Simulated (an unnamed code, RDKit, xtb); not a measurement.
**C4H10B2O2: which of the isomers drawn lies lowest?**

Which of a sample of isomers of C4H10B2O2 is the most stable in the gas at 298.15 K, and what are its properties? The sample is small against all isomers, and the most stable one of this formula need not be in it.

Plan: many cheap relaxations first (GFN2-xTB), then density-functional screening, relaxation at r2SCAN-D4/def2-SVP, vibrations (at GFN2-xTB) and a final energy. The numbers are computed, not measured.

### Step 1. Drawing up candidates

Isomers were taken from a list of plausible structures; this is a sample, not all of them. That gives 7 candidates.

| label | SMILES | spin |
| --- | --- | --- |
| c024 | CC[C@@H]1BCOBO1 | singlet |
| c066 | BOBOC(=C)CC | singlet |
| c253 | BOB(C)OC(=C)C | singlet |
| c330 | B/C=C/B(OC)OC | singlet |
| c516 | CCB1OCBCO1 | singlet |
| c679 | C[C@@H]1BCOBOC1 | singlet |
| c909 | BOB1CC[C@H](C)O1 | singlet |

Candidates are built by distance geometry, with a force field where one applies, in up to four conformers (letters a to d).

### Step 2. First filter: tight binding

All 26 starts are relaxed the same way. One of them, c253b (taken from a list of plausible isomers, embedded by distance geometry and UFF), in full:

Input file start.xyz:

```xyz
18
c253b
C      1.469087     0.759286    -0.209530
C     -2.483464     1.055478    -0.409256
C     -2.976107     0.668879     0.829077
C     -3.451446     1.359569    -1.484185
B     -0.418188    -1.963611    -0.009992
B     -0.026069     0.349579     0.061270
O     -0.324707    -0.740199     0.929549
O     -1.136511     1.151201    -0.630638
H      0.580076    -2.588511    -0.190330
H     -1.421434    -2.271365    -0.452002
H      1.682620     0.691294    -1.234598
H      1.618183     1.806478     0.146989
H      2.164643     0.111736     0.372765
H     -2.360413     0.516611     1.661706
H     -4.045819     0.619437     0.974267
H     -2.861616     1.470272    -2.425959
H     -3.993628     2.299535    -1.266835
H     -4.161128     0.550573    -1.628829
```

Command:

```bash
$ xtb start.xyz --gfn 2 --opt
```

Output (excerpt; [...] marks lines left out):

```text
* xtb version 6.7.1
[...]
          :  # basis functions                  42          :
[...]
          :  # electrons                        44          :
[...]
          :  Hamiltonian                  GFN2-xTB          :
[...]
          :  net charge                          0          :
          :  unpaired electrons                  0          :
[...]
   *** convergence criteria satisfied after 13 iterations ***
[...]
   *** GEOMETRY OPTIMIZATION CONVERGED AFTER 52 ITERATIONS ***
[...]
   *** convergence criteria satisfied after 3 iterations ***
[...]
         ::                     SUMMARY                     ::
         :::::::::::::::::::::::::::::::::::::::::::::::::::::
         :: total energy             -24.373621011742 Eh    ::
         :: gradient norm              0.000369057668 Eh/a0 ::
         :: HOMO-LUMO gap              5.009087835166 eV    ::
         ::.................................................::
         :: SCC energy               -24.677277235131 Eh    ::
         :: -> isotropic ES            0.081491415493 Eh    ::
         :: -> anisotropic ES          0.007129653218 Eh    ::
         :: -> anisotropic XC          0.006599876381 Eh    ::
         :: -> dispersion             -0.010725715950 Eh    ::
         :: repulsion energy           0.303656223389 Eh    ::
         :: add. restraining           0.000000000000 Eh    ::
         :: total charge              -0.000000000000 e     ::
         :::::::::::::::::::::::::::::::::::::::::::::::::::::
[...]
        22        2.0000           -0.3846802             -10.4677 (HOMO)
        23                         -0.2005996              -5.4586 (LUMO)
[...]
     #   Z          covCN         q      C6AA      α(0)
     1   6          3.671    -0.201    24.753     7.131
     2   6          2.824     0.144    24.857     8.169
     3   6          2.838    -0.141    31.599     9.212
     4   6          3.756    -0.120    22.856     6.817
     5   5          2.659     0.317    16.964     6.934
     6   5          2.487     0.428    17.261     7.302
     7   8          1.577    -0.296    18.986     5.880
     8   8          1.642    -0.323    19.425     5.949
     9   1          0.935    -0.102     5.639     3.713
    10   1          0.935    -0.103     5.659     3.719
    11   1          0.925     0.047     2.356     2.400
    12   1          0.925     0.049     2.338     2.391
    13   1          0.925     0.043     2.411     2.428
    14   1          0.926     0.043     2.411     2.428
[...]
molecular dipole:
                 x           y           z       tot (Debye)
 q only:       -0.149       0.141      -0.216
   full:       -0.135       0.169      -0.226       0.795
molecular quadrupole (traceless):
[...]
          | TOTAL ENERGY              -24.373621011742 Eh   |
          | GRADIENT NORM               0.000369057668 Eh/α |
          | HOMO-LUMO GAP               5.009087835166 eV   |
           -------------------------------------------------
[...]
```

### Step 3. What the search left

26 of the 26 relaxations converged; 10 ended on a minimum already found. 16 distinct structures remain:

| label | start | SMILES after | spin | energy (kcal/mol) |
| --- | --- | --- | --- | --- |
| c909c | drawn | BOB1CC[C@H](C)O1 | singlet | 0.0 |
| c909a | drawn | BOB1CC[C@H](C)O1 | singlet | 0.1 |
| c066d | drawn | BOBOC(=C)CC | singlet | 14.7 |
| c066c | drawn | BOBOC(=C)CC | singlet | 15.6 |
| c066b | drawn | BOBOC(=C)CC | singlet | 15.8 |
| c066a | drawn | BOBOC(=C)CC | singlet | 16.6 |
| c253b | drawn | BOB(C)OC(=C)C | singlet | 18.6 |
| c253a | drawn | BOB(C)OC(=C)C | singlet | 19.1 |
| c253d | drawn | BOB(C)OC(=C)C | singlet | 20.5 |
| c024d | drawn | CC[C@@H]1BCOBO1 | singlet | 39.9 |
| c024b | drawn | CC[C@@H]1BCOBO1 | singlet | 40.3 |
| c024c | drawn | CC[C@@H]1BCOBO1 | singlet | 40.6 |
| c679a | drawn | C[C@@H]1BCOBOC1 | singlet | 43.4 |
| c679b | drawn | C[C@@H]1BCOBOC1 | singlet | 44.4 |
| c516b | drawn | CCB1OCBCO1 | singlet | 48.6 |
| c330a | drawn | B/C=C/B(OC)OC | singlet | 75.4 |

### Step 4. Single points on the low minima

A choice of the minima (the low ones first, few conformers of a pattern, up to a cap) and the lowest that fell apart get a single point at r2SCAN-D4/def2-SVP on the tight-binding geometry, and one at HF/STO-3G for comparison. The lowest singlets are also tried as triplets at the same geometry (label ending in t). Within 30 kcal/mol but not screened, among others: c066b, c066a, c253d. The first, c909c:

Input file input.yaml:

```yaml
crystal:
  periodic: [false, false, false]
  atoms:
    - {symbol: C, position_ang: [-0.577557, 1.500733, -0.560280]}
    - {symbol: C, position_ang: [-1.532524, 1.677909, 0.629944]}
    - {symbol: C, position_ang: [-2.154181, 0.282636, 0.853713]}
    - {symbol: C, position_ang: [-1.397711, -0.523836, 1.907345]}
    - {symbol: B, position_ang: [-0.700777, -0.806803, -3.610923]}
    - {symbol: B, position_ang: [-1.205818, 0.181666, -1.247042]}
    - {symbol: O, position_ang: [-0.947014, -0.315750, -2.432411]}
    - {symbol: O, position_ang: [-2.102777, -0.398646, -0.392584]}
    - {symbol: H, position_ang: [0.181122, -1.581049, -3.746085]}
    - {symbol: H, position_ang: [-1.349794, -0.460777, -4.535273]}
    - {symbol: H, position_ang: [-0.549672, 2.385125, -1.193570]}
    - {symbol: H, position_ang: [0.442010, 1.320603, -0.216233]}
    - {symbol: H, position_ang: [-2.318725, 2.386809, 0.369154]}
    - {symbol: H, position_ang: [-1.034150, 2.031805, 1.530492]}
    - {symbol: H, position_ang: [-3.210801, 0.352099, 1.139645]}
    - {symbol: H, position_ang: [-1.502522, -0.057333, 2.883247]}
    - {symbol: H, position_ang: [-0.343760, -0.577740, 1.645373]}
    - {symbol: H, position_ang: [-1.795368, -1.534460, 1.953339]}
basis:
  gaussian:
    orbitals: def2-SVP
hamiltonian:
  xc: r2scan
  dispersion: d4
total_charge: 0
scf:
  lower_state_search: off
```

Command:

```bash
$ dft run input.yaml --threads 4 --pin off --max-ram 7830MiB --events-out events.jsonl --progress --plain --runs-dir runs
```

Output (excerpt; [...] marks lines left out):

```text
Warning: RAYON_NUM_THREADS=4 ignored (pool sized by the plan → 4); use --threads N
Functional definition: r2SCAN
  name "r2SCAN"
[...]
1806 factors; their error is unknown
[...]
mean field -9748.41629652 eV, -358.2476911831 hartree, gradient 7.4e-6 eV, S^2 0.000000; 0 other end points of the search recorded, 0 dependent functions left out
reference -9748.41631017 eV, -358.2476916848 hartree; 30, 30 occupied and 132, 132 virtual orbitals, 1806 factors
Total energy: -9748.52377229 eV, -358.2516408450 hartree
Checks for a lower state left out: stability, starts, cluster_reference, orbital_swaps, neighbouring_geometries, increment
```

It took 2.5 s on 4 threads of Arm Neoverse V1, shared host; peak memory 0.22 GiB.

Relative energies in kcal/mol, each column from its lowest structure that stays in one piece:

| label | SMILES | spin | GFN2-xTB | HF/STO-3G | r2SCAN-D4/def2-SVP |
| --- | --- | --- | --- | --- | --- |
| c909a | BOB1CC[C@H](C)O1 | singlet | 0.1 | 0.0 | 0.0 |
| c909c | BOB1CC[C@H](C)O1 | singlet | 0.0 | 0.3 | 0.4 |
| c253b | BOB(C)OC(=C)C | singlet | 18.6 | 41.5 | 14.4 |
| c253a | BOB(C)OC(=C)C | singlet | 19.1 | 42.4 | 15.2 |
| c066c | BOBOC(=C)CC | singlet | 15.6 | 51.5 | 27.2 |
| c066d | BOBOC(=C)CC | singlet | 14.7 | 52.5 | 28.1 |
| c253bt | BOB(C)OC(=C)C | triplet | – | – | 111.4 |
| c909at | BOB1CC[C@H](C)O1 | triplet | – | – | 117.3 |

Measured from c909a, GFN2-xTB misplaces c066d by 14 kcal/mol against r2SCAN-D4/def2-SVP, so minima dropped on its energies alone could hide the lowest isomer.

### Step 5. Relaxing the best candidates

3 candidates are relaxed at r2SCAN-D4/def2-SVP (chosen among the lowest in one piece, one conformer a pattern). The first, c909a:

Input file input.yaml:

```yaml
crystal:
  periodic: [false, false, false]
  atoms:
    - {symbol: C, position_ang: [-0.464487, 0.996525, -0.254321]}
    - {symbol: C, position_ang: [-1.379304, 2.018904, -0.942307]}
    - {symbol: C, position_ang: [-1.881027, 1.314201, -2.219656]}
    - {symbol: C, position_ang: [-3.306388, 1.695939, -2.595762]}
    - {symbol: B, position_ang: [-0.577893, -2.831446, -0.134688]}
    - {symbol: B, position_ang: [-1.021013, -0.374492, -0.899113]}
    - {symbol: O, position_ang: [-0.792778, -1.606165, -0.511227]}
    - {symbol: O, position_ang: [-1.802655, -0.086408, -1.983321]}
    - {symbol: H, position_ang: [-1.309762, -3.341459, 0.639478]}
    - {symbol: H, position_ang: [0.358714, -3.414286, -0.557941]}
    - {symbol: H, position_ang: [0.576108, 1.160885, -0.537140]}
    - {symbol: H, position_ang: [-0.518405, 1.064968, 0.829683]}
    - {symbol: H, position_ang: [-2.233666, 2.238499, -0.300943]}
    - {symbol: H, position_ang: [-0.877704, 2.954602, -1.181155]}
    - {symbol: H, position_ang: [-1.209116, 1.536782, -3.061701]}
    - {symbol: H, position_ang: [-3.365946, 2.764813, -2.781055]}
    - {symbol: H, position_ang: [-3.612042, 1.161405, -3.490644]}
    - {symbol: H, position_ang: [-3.984590, 1.433957, -1.787772]}
basis:
  gaussian: {orbitals: def2-SVP}
hamiltonian: {xc: r2scan, dispersion: d4}
scf: {lower_state_search: off}
relax: {f_tol: 0.006}
```

Command:

```bash
$ dft run input.yaml --threads 4 --pin off --max-ram 7830MiB --events-out events.jsonl --progress --plain --runs-dir runs
```

Output:

```text
Warning: RAYON_NUM_THREADS=4 ignored (pool sized by the plan → 4); use --threads N
The last accepted step is kept in runs//last_step.txt (removed where the run ends without a failure and the disk answers)
[... 2 set-up lines as earlier in the session ...]
  parameter k0 = 0.174
  parameter k1 = 0.065
  parameter a1 = 4.9479
  exchange = r2scan_x(k0 = k0, k1 = k1, a1 = a1)
  correlation = r2scan_c
these checks for a lower state are left out or cut short: stability, starts, cluster_reference, orbital_swaps, neighbouring_geometries, increment
1806 factors; their error is unknown
mean field evaluation 1: about -9735.3067 eV, gradient 7.7e1 eV
mean field evaluation 2: about -9722.0571 eV, gradient 1.1e2 eV
mean field evaluation 4: about -9748.4373 eV, gradient 5.3e0 eV
mean field evaluation 8: about -9748.5116 eV, gradient 1.7e-1 eV
mean field evaluation 16: about -9748.4354 eV, gradient 5.0e-4 eV
mean field -9748.43540344 eV, -358.2483933495 hartree, gradient 8.7e-6 eV, S^2 0.000000; 0 other end points of the search recorded, 0 dependent functions left out
the calculation of the forces begins
reference -9748.43541718 eV, -358.2483938545 hartree; 30, 30 occupied and 132, 132 virtual orbitals, 1806 factors
relax step   1: F+E_penalty+E_count = -9748.54081996 eV  Δ(F+E_penalty+E_count) = +0.000e0 eV  max|allowed force component| = 2.352e0 eV/Å  Δτ_max = 0.0000 Å  (19 SCF iters, accepted)
these checks for a lower state are left out or cut short: stability, starts, cluster_reference, orbital_swaps, neighbouring_geometries, increment
1806 factors; their error is unknown
mean field -9748.56176024 eV, -358.2530368763 hartree, gradient 2.4e-6 eV, S^2 0.000000; 0 other end points of the search recorded, 0 dependent functions left out
the calculation of the forces begins
reference -9748.56177407 eV, -358.2530373844 hartree; 30, 30 occupied and 132, 132 virtual orbitals, 1806 factors
relax step   2: F+E_penalty+E_count = -9748.66676267 eV  Δ(F+E_penalty+E_count) = -1.259e-1 eV  max|allowed force component| = 1.073e0 eV/Å  Δτ_max = 0.0470 Å  (20 SCF iters, accepted)
these checks for a lower state are left out or cut short: stability, starts, cluster_reference, orbital_swaps, neighbouring_geometries, increment
1806 factors; their error is unknown
mean field evaluation 32: about -9748.6425 eV, gradient 2.0e-2 eV
mean field -9748.57599790 eV, -358.2535601008 hartree, gradient 2.4e-6 eV, S^2 0.000000; 0 other end points of the search recorded, 0 dependent functions left out
the calculation of the forces begins
reference -9748.57601176 eV, -358.2535606100 hartree; 30, 30 occupied and 132, 132 virtual orbitals, 1806 factors
relax step   3: F+E_penalty+E_count = -9748.68081017 eV  Δ(F+E_penalty+E_count) = -1.405e-2 eV  max|allowed force component| = 3.489e-1 eV/Å  Δτ_max = 0.0447 Å  (20 SCF iters, accepted)
[... from here on, the SCF cycles and remarks between the steps are left out ...]
relax step   4: F+E_penalty+E_count = -9748.69133919 eV  Δ(F+E_penalty+E_count) = -1.053e-2 eV  max|allowed force component| = 1.164e-1 eV/Å  Δτ_max = 0.0334 Å  (20 SCF iters, accepted)
relax step   5: F+E_penalty+E_count = -9748.69230410 eV  Δ(F+E_penalty+E_count) = -9.649e-4 eV  max|allowed force component| = 8.959e-2 eV/Å  Δτ_max = 0.0456 Å  (20 SCF iters, accepted)
relax step   6: F+E_penalty+E_count = -9748.69360638 eV  Δ(F+E_penalty+E_count) = -1.302e-3 eV  max|allowed force component| = 1.188e-1 eV/Å  Δτ_max = 0.0486 Å  (20 SCF iters, accepted)
relax step   7: F+E_penalty+E_count = -9748.69481968 eV  Δ(F+E_penalty+E_count) = -1.213e-3 eV  max|allowed force component| = 3.104e-2 eV/Å  Δτ_max = 0.0203 Å  (21 SCF iters, accepted)
relax step   8: F+E_penalty+E_count = -9748.69495303 eV  Δ(F+E_penalty+E_count) = -1.333e-4 eV  max|allowed force component| = 8.632e-3 eV/Å  Δτ_max = 0.0121 Å  (22 SCF iters, accepted)
relax step   9: F+E_penalty+E_count = -9748.69498369 eV  Δ(F+E_penalty+E_count) = -3.067e-5 eV  max|allowed force component| = 9.145e-3 eV/Å  Δτ_max = 0.0056 Å  (22 SCF iters, accepted)
relax step  10: F+E_penalty+E_count = -9748.69498708 eV  Δ(F+E_penalty+E_count) = -3.385e-6 eV  max|allowed force component| = 7.857e-3 eV/Å  Δτ_max = 0.0039 Å  (13 SCF iters, accepted)
these checks for a lower state are left out or cut short: stability, starts, cluster_reference, orbital_swaps, neighbouring_geometries, increment
1806 factors; their error is unknown
mean field -9748.59020349 eV, -358.2540821463 hartree, gradient 1.3e-6 eV, S^2 0.000000; 0 other end points of the search recorded, 0 dependent functions left out
the calculation of the forces begins
reference -9748.59021729 eV, -358.2540826535 hartree; 30, 30 occupied and 132, 132 virtual orbitals, 1806 factors
relax step  11: F+E_penalty+E_count = -9748.69499452 eV  Δ(F+E_penalty+E_count) = -7.439e-6 eV  max|allowed force component| = 2.635e-3 eV/Å  Δτ_max = 0.0019 Å  (14 SCF iters, accepted)
Total energy: -9748.69500832 eV, -358.2579336529 hartree
Atom 0 at    -0.436532     0.999575    -0.284613 Å, force     0.000046     0.000073    -0.000976 eV/Å
Atom 1 at    -1.420016     2.009163    -0.900047 Å, force     0.000828    -0.000179     0.000263 eV/Å
Atom 2 at    -1.905643     1.334611    -2.193910 Å, force     0.000581     0.001158    -0.000516 eV/Å
Atom 3 at    -3.292996     1.726108    -2.648851 Å, force    -0.000238     0.000188    -0.000038 eV/Å
Atom 4 at    -0.562300    -2.866273    -0.103241 Å, force     0.001375    -0.000622    -0.001099 eV/Å
Atom 5 at    -1.031396    -0.340112    -0.877124 Å, force     0.000694     0.000581     0.001986 eV/Å
Atom 6 at    -0.792178    -1.607588    -0.482087 Å, force    -0.001296     0.000730     0.000108 eV/Å
Atom 7 at    -1.867332    -0.086675    -1.926759 Å, force    -0.001021    -0.002635    -0.000566 eV/Å
Atom 8 at    -1.292226    -3.375823     0.719902 Å, force    -0.000491     0.001159    -0.000217 eV/Å
Atom 9 at     0.376110    -3.463228    -0.586182 Å, force    -0.000129    -0.000357     0.000331 eV/Å
Atom 10 at     0.587731     1.142854    -0.679165 Å, force    -0.000281     0.000231     0.000567 eV/Å
Atom 11 at    -0.361826     1.051403     0.812111 Å, force     0.000052    -0.000354    -0.000282 eV/Å
Atom 12 at    -2.285626     2.146499    -0.227049 Å, force    -0.000223    -0.000071     0.000159 eV/Å
Atom 13 at    -0.996101     3.008009    -1.095019 Å, force    -0.000019     0.000319     0.000188 eV/Å
Atom 14 at    -1.180590     1.526846    -3.010059 Å, force     0.000137     0.000252    -0.000127 eV/Å
Atom 15 at    -3.332726     2.804508    -2.868698 Å, force    -0.000105    -0.000086     0.000023 eV/Å
Atom 16 at    -3.577988     1.175053    -3.557306 Å, force    -0.000066    -0.000166     0.000059 eV/Å
Atom 17 at    -4.030318     1.502295    -1.861489 Å, force     0.000156    -0.000223     0.000137 eV/Å
Dipole moment:     0.023190     0.479747    -0.016310 e Å
Checks for a lower state left out: stability, starts, cluster_reference, orbital_swaps, neighbouring_geometries, increment
```

Run time: 31 s. Hardware: 4 threads of Arm Neoverse V1, shared host; peak memory 0.23 GiB.

Energy change by step (eV): 0.0000, -0.1259, -0.1400, -0.1505, -0.1515, -0.1528, -0.1540, -0.1541, -0.1542, -0.1542, -0.1542.

After the run. Some bond lengths: C1–C2 1.538 Å, C2–C3 1.538 Å, C3–C4 1.512 Å, C1–B6 1.581 Å, B5–O7 1.334 Å, B6–O7 1.349 Å, C3–O8 1.447 Å, B6–O8 1.366 Å, B5–H9 1.212 Å, B5–H10 1.213 Å, C1–H11 1.107 Å, C1–H12 1.100 Å, C2–H13 1.105 Å, C2–H14 1.102 Å, C3–H15 1.108 Å, C4–H16 1.101 Å. Some angles: C1–C2–C3 104.5°, C2–C1–B6 99.5°, C2–C3–C4 115.4°, C2–C3–O8 105.5°, C4–C3–O8 109.5°, C1–B6–O7 128.3°, C1–B6–O8 111.2°, O7–B6–O8 120.5°, B5–O7–B6 179.4°, C3–O8–B6 109.9°.

### Step 6. The relaxed candidates

| label | spin | r2SCAN-D4/def2-SVP (kcal/mol) | r2SCAN-D4/def2-SVP, relaxed (kcal/mol) | time | note |
| --- | --- | --- | --- | --- | --- |
| c909a | singlet | 0.0 | 0.0 | 31 s |  |
| c253b | singlet | 14.4 | 10.4 | 2.9 min | rearranged to CB1O[BH2-]CC(C)=[O+]1 |
| c066c | singlet | 27.2 | 27.1 | 72 s |  |

c909a: Some bond lengths: C1–C2 1.538 Å, C2–C3 1.538 Å, C3–C4 1.512 Å, C1–B6 1.581 Å, B5–O7 1.334 Å, B6–O7 1.349 Å, C3–O8 1.447 Å, B6–O8 1.366 Å, B5–H9 1.212 Å, B5–H10 1.213 Å, C1–H11 1.107 Å, C1–H12 1.100 Å, C2–H13 1.105 Å, C2–H14 1.102 Å, C3–H15 1.108 Å, C4–H16 1.101 Å. Some angles: C1–C2–C3 104.5°, C2–C1–B6 99.5°, C2–C3–C4 115.4°, C2–C3–O8 105.5°, C4–C3–O8 109.5°, C1–B6–O7 128.3°, C1–B6–O8 111.2°, O7–B6–O8 120.5°, B5–O7–B6 179.4°, C3–O8–B6 109.9°.

c253b: Some bond lengths: C2–C3 1.381 Å, C2–C4 1.489 Å, C3–B5 1.913 Å, C1–B6 1.560 Å, B5–O7 1.443 Å, B6–O7 1.335 Å, C2–O8 1.335 Å, B6–O8 1.432 Å, B5–H9 1.218 Å, B5–H10 1.220 Å, C1–H11 1.099 Å, C1–H12 1.102 Å, C1–H13 1.104 Å, C3–H14 1.093 Å, C3–H15 1.092 Å, C4–H16 1.100 Å. Some angles: C2–C3–B5 85.2°, C3–C2–C4 125.1°, C3–C2–O8 120.2°, C4–C2–O8 114.7°, C3–B5–O7 104.2°, C1–B6–O7 126.9°, C1–B6–O8 117.6°, O7–B6–O8 115.5°, B5–O7–B6 122.5°, C2–O8–B6 118.3°.

c066c: Some bond lengths: C1–C2 1.340 Å, C1–C3 1.498 Å, C3–C4 1.530 Å, B5–O7 1.336 Å, B6–O7 1.346 Å, C1–O8 1.378 Å, B6–O8 1.363 Å, B5–H9 1.211 Å, B5–H10 1.211 Å, B6–H11 1.205 Å, C2–H12 1.091 Å, C2–H13 1.093 Å, C3–H14 1.106 Å, C3–H15 1.101 Å, C4–H16 1.101 Å, C4–H17 1.102 Å. Some angles: C2–C1–C3 126.0°, C2–C1–O8 122.1°, C3–C1–O8 111.9°, C1–C3–C4 112.9°, B5–O7–B6 175.7°, O7–B6–O8 117.4°, C1–O8–B6 124.4°, C1–C2–H12 119.9°, C1–C2–H13 121.6°, C1–C3–H14 107.9°.

(Part 1 of 2 ends here.)
